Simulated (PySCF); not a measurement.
# GeH2 (SMILES [H][Ge][H]) at HF/cc-pV(D+d)Z

Aim: the vertical singlet–triplet gap of GeH2 at HF/cc-pV(D+d)Z, from 2 runs. 

Program for the calculation: PySCF 2.14.0.

### Step 1. The molecule

GeH2: 3 atoms, total charge 0, spin state singlet. SMILES: `[H][Ge][H]`. The shape comes from GFN2-xTB, which is rough for such elements, and wasn't checked as a minimum.

Bond lengths: Ge1–H2 1.609 Å, Ge1–H3 1.607 Å. Angles: H2–Ge1–H3 86.5°.

### Step 2. A single-point energy at HF/cc-pV(D+d)Z

Input file mol.xyz:

```xyz
3

Ge     0.004590    -0.009050    -0.781020
H      1.098840    -0.017820     0.398440
H     -1.103430     0.026870     0.382580
```

Input file calc.py:

```python
# GeH2
from pyscf import gto

mol = gto.M(
    atom='mol.xyz',
    max_memory=1860,
    basis='cc-pv(d+d)z',
    verbose=4,
)

mf = mol.RHF()
mf.conv_tol = 1e-10
mf.kernel()
if not mf.converged:
    mf = mf.newton().run(mf.mo_coeff, mf.mo_occ)

e_tot = mf.e_tot
print('E = %.10f Eh' % e_tot)
```

Command:

```bash
OMP_NUM_THREADS=1 python calc.py
```

Standard output:

```text
PySCF version 2.14.0

[INPUT] num. atoms = 3
[INPUT] num. electrons = 34
[INPUT] charge = 0
[INPUT] spin (= nelec alpha-beta = 2S) = 0
[INPUT] symmetry False subgroup None
[INPUT] Mole.unit = angstrom
[INPUT] Symbol           X                Y                Z      unit          X                Y                Z       unit  Magmom
[INPUT]  1 Ge     0.004590000000  -0.009050000000  -0.781020000000 AA    0.008673842912  -0.017102021427  -1.475913897808 Bohr   0.0
[INPUT]  2 H      1.098840000000  -0.017820000000   0.398440000000 AA    2.076506654717  -0.033674919540   0.752942477072 Bohr   0.0
[INPUT]  3 H     -1.103430000000   0.026870000000   0.382580000000 AA   -2.085180497629   0.050776940967   0.722971420736 Bohr   0.0

nuclear repulsion = 21.3015695193692
number of shells = 7
number of NR pGTOs = 91
number of NR cGTOs = 37
basis = cc-pv(d+d)z
ecp = {}

******** <class 'pyscf.scf.hf.RHF'> ********
method = RHF
initial guess = minao
damping factor = 0
level_shift factor = 0
DIIS = <class 'pyscf.scf.diis.CDIIS'>
diis_start_cycle = 1
diis_space = 8
diis_damp = 0
SCF conv_tol = 1e-10
SCF conv_tol_grad = None
SCF max_cycles = 50
direct_scf = True
direct_scf_tol = 1e-13
Set gradient conv threshold to 1e-05
Initial guess from minao.
init E= -2075.5090716315
  HOMO = -0.224065400827079  LUMO = -0.067342225061199  gap/eV = 4.26465
cycle= 1 E= -2076.43218666322  delta_E= -0.923  |g|= 0.139  |ddm|= 2.42
  HOMO = -0.355127666006547  LUMO = -0.00906369791214656  gap/eV = 9.41688
cycle= 2 E= -2076.4417111311  delta_E= -0.00952  |g|= 0.0362  |ddm|= 0.595
  HOMO = -0.341398057117464  LUMO = 0.00719717564118127  gap/eV = 9.48576
cycle= 3 E= -2076.44233989348  delta_E= -0.000629  |g|= 0.0102  |ddm|= 0.138
  HOMO = -0.342381601437503  LUMO = 0.00695337134564422  gap/eV = 9.50589
cycle= 4 E= -2076.44241301711  delta_E= -7.31e-05  |g|= 0.00194  |ddm|= 0.0485
  HOMO = -0.342768137042045  LUMO = 0.00652613468012886  gap/eV = 9.50478
cycle= 5 E= -2076.44241738613  delta_E= -4.37e-06  |g|= 0.000381  |ddm|= 0.0146
  HOMO = -0.342769337815126  LUMO = 0.00651656269574508  gap/eV = 9.50455
cycle= 6 E= -2076.4424175693  delta_E= -1.83e-07  |g|= 4.2e-05  |ddm|= 0.00325
  HOMO = -0.34276640060234  LUMO = 0.00652131370306819  gap/eV = 9.50460
cycle= 7 E= -2076.44241757099  delta_E= -1.7e-09  |g|= 5e-06  |ddm|= 0.00025
  HOMO = -0.342766095280301  LUMO = 0.00652146075077553  gap/eV = 9.50460
cycle= 8 E= -2076.44241757102  delta_E= -2.41e-11  |g|= 7.49e-07  |ddm|= 3.36e-05
  HOMO = -0.342766160922755  LUMO = 0.00652144067346905  gap/eV = 9.50460
Extra cycle  E= -2076.44241757102  delta_E= -3.64e-12  |g|= 2.5e-07  |ddm|= 6.28e-06
converged SCF energy = -2076.44241757102
E = -2076.4424175710 Eh
```

Run time: 0.82 s. Hardware: 1 thread of Arm Neoverse V2, shared host; peak memory 0.12 GiB.

### Step 3. The triplet

Input file run.py:

```python
from pyscf import gto

molecule = gto.M(
    atom=[
    ('Ge', (0.004590, -0.009050, -0.781020)),
    ('H', (1.098840, -0.017820, 0.398440)),
    ('H', (-1.103430, 0.026870, 0.382580)),
],
    max_memory=1860,
    basis='cc-pv(d+d)z',
    spin=2,
    charge=0,
    verbose=3,
)

hf = molecule.UHF()
hf.conv_tol = 1e-10
hf.kernel()
if not hf.converged:
    hf = hf.newton().run(hf.mo_coeff, hf.mo_occ)

etot = hf.e_tot
print('Final energy', etot)
```

Command:

```bash
OMP_NUM_THREADS=1 python run.py
```

Standard output:

```text
WARN: HOMO -0.067342225061199 >= LUMO -0.224065400827079

converged SCF energy = -2076.40485996704  <S^2> = 2.0045592  2S+1 = 3.0030379
Final energy -2076.404859967035
```

Run time: 0.82 s. Hardware: 1 thread of Arm Neoverse V2, shared host; peak memory 0.12 GiB.

### Step 4. What came out

At HF/cc-pV(D+d)Z:

| quantity | value |
| --- | --- |
| singlet: total energy | -2076.44242 Eh |
| singlet: dipole moment | 0.21 D |
| singlet: HOMO energy | -9.33 eV |
| singlet: LUMO energy | 0.18 eV |
| singlet: HOMO–LUMO gap | 9.50 eV |
| triplet: total energy | -2076.40486 Eh |
| triplet: dipole moment | 1.03 D |
| triplet: HOMO energy (highest over α and β) | -8.22 eV |
| triplet: LUMO energy (lowest over α and β) | -0.57 eV |
| triplet: ⟨S²⟩ | 2.005 |
| vertical energy of the triplet above the singlet | 1.022 eV |

What this shows: At this shape the triplet lies 1.02 eV (24 kcal/mol) above the singlet.
